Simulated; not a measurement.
# CH5BN2 (SMILES B1NCN1): PBE/def2-SVPD

What is the energy change on altering one bond length of CH5BN2 at PBE/def2-SVPD? 

The results are computed with an electronic-structure code.

49 further runs of the same task are left out: 49 set aside as unsound or not needed. Runs told in other sessions of the task aren't counted.

## 1. The structure to begin with

The species is CH5BN2 (9 atoms), meant as a singlet with charge 0. As SMILES, `B1NCN1`. Geometry: relaxed at PBE0-D4/def2-TZVP.

Bond lengths: B1–N2 1.430 Å, N2–C3 1.458 Å, B1–N4 1.430 Å, C3–N4 1.458 Å, B1–H5 1.191 Å, N2–H6 1.003 Å, C3–H7 1.097 Å, C3–H8 1.097 Å, N4–H9 1.003 Å. Some angles: B1–N2–C3 88.7°, N2–B1–N4 92.5°, N2–C3–N4 90.2°, B1–N4–C3 88.7°, B1–N2–H6 135.4°, C3–N2–H6 124.3°, N2–B1–H5 133.7°, N4–B1–H5 133.8°, N2–C3–H7 113.7°, N2–C3–H8 114.4°.

## 2. The energy at PBE/def2-SVPD

The input, job.yaml:

```yaml
crystal:
  periodic: [false, false, false]
  atoms:
    - symbol: B
      position_ang: [-0.538100, 0.903800, -0.424200]
    - symbol: "N"
      position_ang: [0.763900, 0.350100, -0.630900]
    - symbol: C
      position_ang: [0.430100, -0.702400, 0.322000]
    - symbol: "N"
      position_ang: [-0.891500, -0.116200, 0.513500]
    - symbol: H
      position_ang: [-1.109600, 1.851900, -0.864600]
    - symbol: H
      position_ang: [1.686500, 0.722000, -0.761500]
    - symbol: H
      position_ang: [0.420000, -1.707100, -0.117100]
    - symbol: H
      position_ang: [1.046900, -0.704100, 1.228600]
    - symbol: H
      position_ang: [-1.719800, -0.644400, 0.717000]
basis:
  gaussian: {orbitals: def2-SVPD}
hamiltonian: {xc: pbe}
accuracy: high
output: {orbitals: {seedname: orbitals}}
```

The run is started by

```bash
$ dft run job.yaml --threads 1 --pin off --max-ram 3480MiB --events-out events.jsonl --progress --plain --runs-dir runs
```

The log of the run:

```text
Warning: RAYON_NUM_THREADS=1 ignored (pool sized by the plan → 1); use --threads N
Functional definition: PBE
  name "PBE"
  parameter kappa = 0.804
  parameter beta = 0.06672455060314922
  exchange = pbe_x(kappa = kappa, mu = beta*pi^2/3)
  correlation = pbe_c(beta = beta)
2517 factors; integrals over basis functions are off by at most 3.1e-9 eV
mean field evaluation 1: about -4756.0264 eV, gradient 6.8e1 eV
mean field evaluation 2: about -4723.3839 eV, gradient 1.3e2 eV
mean field evaluation 4: about -4766.0537 eV, gradient 4.8e0 eV
mean field evaluation 8: about -4766.1114 eV, gradient 2.0e-1 eV
mean field evaluation 16: about -4766.1115 eV, gradient 6.5e-6 eV
mean field -4766.11147625 eV, -175.1513661656 hartree, gradient 5.8e-8 eV, S^2 0.000000; 0 other end points of the search recorded, 0 dependent functions left out
reference -4766.11148048 eV, -175.1513663212 hartree; 15, 15 occupied and 105, 105 virtual orbitals, 2517 factors
Total energy: -4766.11148048 eV, -175.1513663212 hartree
```

Run time: 15 s. Hardware: 1 thread of Arm Neoverse N1, shared host; peak memory 0.36 GiB.

## 3. The distorted shape at the same level

The input, in.yaml:

```yaml
crystal:
  periodic: [false, false, false]
  atoms:
    - {symbol: B, position_ang: [-0.530020, 1.707544, -0.072927]}
    - {symbol: N, position_ang: [0.771980, 1.153844, -0.279627]}
    - {symbol: C, position_ang: [0.438180, 0.101344, 0.673273]}
    - {symbol: "N", position_ang: [-0.883420, 0.687544, 0.864773]}
    - {symbol: H, position_ang: [-1.101520, 2.655644, -0.513327]}
    - {symbol: H, position_ang: [1.694580, 1.525744, -0.410227]}
    - {symbol: H, position_ang: [0.420000, -1.707100, -0.117100]}
    - {symbol: H, position_ang: [1.054980, 0.099644, 1.579873]}
    - {symbol: H, position_ang: [-1.711720, 0.159344, 1.068273]}
basis:
  gaussian:
    orbitals: def2-SVPD
hamiltonian:
  xc: {name: PBE}
accuracy: high
output: {orbitals: {seedname: orbitals}}
```

The run is started by

```bash
$ dft run in.yaml --threads 1 --pin off --max-ram 3480MiB --events-out events.jsonl --progress --plain --runs-dir runs
```

The log of the run:

```text
Warning: RAYON_NUM_THREADS=1 ignored (pool sized by the plan → 1); use --threads N
[... 6 set-up lines as earlier in the session ...]
2539 factors; integrals over basis functions are off by at most 3.0e-9 eV
mean field evaluation 1: about -4751.2862 eV, gradient 7.1e1 eV
mean field evaluation 2: about -4685.5841 eV, gradient 1.6e2 eV
mean field evaluation 4: about -4761.1752 eV, gradient 2.7e1 eV
mean field evaluation 8: about -4763.2775 eV, gradient 2.9e-1 eV
mean field evaluation 16: about -4763.2726 eV, gradient 3.5e-5 eV
mean field -4763.27258079 eV, -175.0470386819 hartree, gradient 3.7e-8 eV, S^2 0.000000; 0 other end points of the search recorded, 0 dependent functions left out
reference -4763.27258541 eV, -175.0470388517 hartree; 15, 15 occupied and 105, 105 virtual orbitals, 2539 factors
Total energy: -4763.27258541 eV, -175.0470388517 hartree
```

Run time: 15 s. Hardware: 1 thread of Arm Neoverse N1, shared host; peak memory 0.37 GiB.

## 4. What came out

Level: PBE/def2-SVPD.

```
                                                         quantity          value
                                        first shape: total energy  -175.15137 Eh
                                         first shape: HOMO energy       -5.69 eV
                                         first shape: LUMO energy        0.13 eV
                                       first shape: HOMO–LUMO gap        5.82 eV
                                    distorted shape: total energy  -175.04704 Eh
                                     distorted shape: HOMO energy       -5.97 eV
                                     distorted shape: LUMO energy       -2.49 eV
                                   distorted shape: HOMO–LUMO gap        3.48 eV
energy change with the C3–H7 bond stretched from 1.097 to 1.974 Å       2.839 eV
```

With the C3–H7 bond stretched from 1.097 to 1.974 Å the energy rises by 2.84 eV (65 kcal/mol). The first shape isn't relaxed at this level, so the change isn't measured from a minimum. A restricted reference can't describe the breaking bond well at this length.
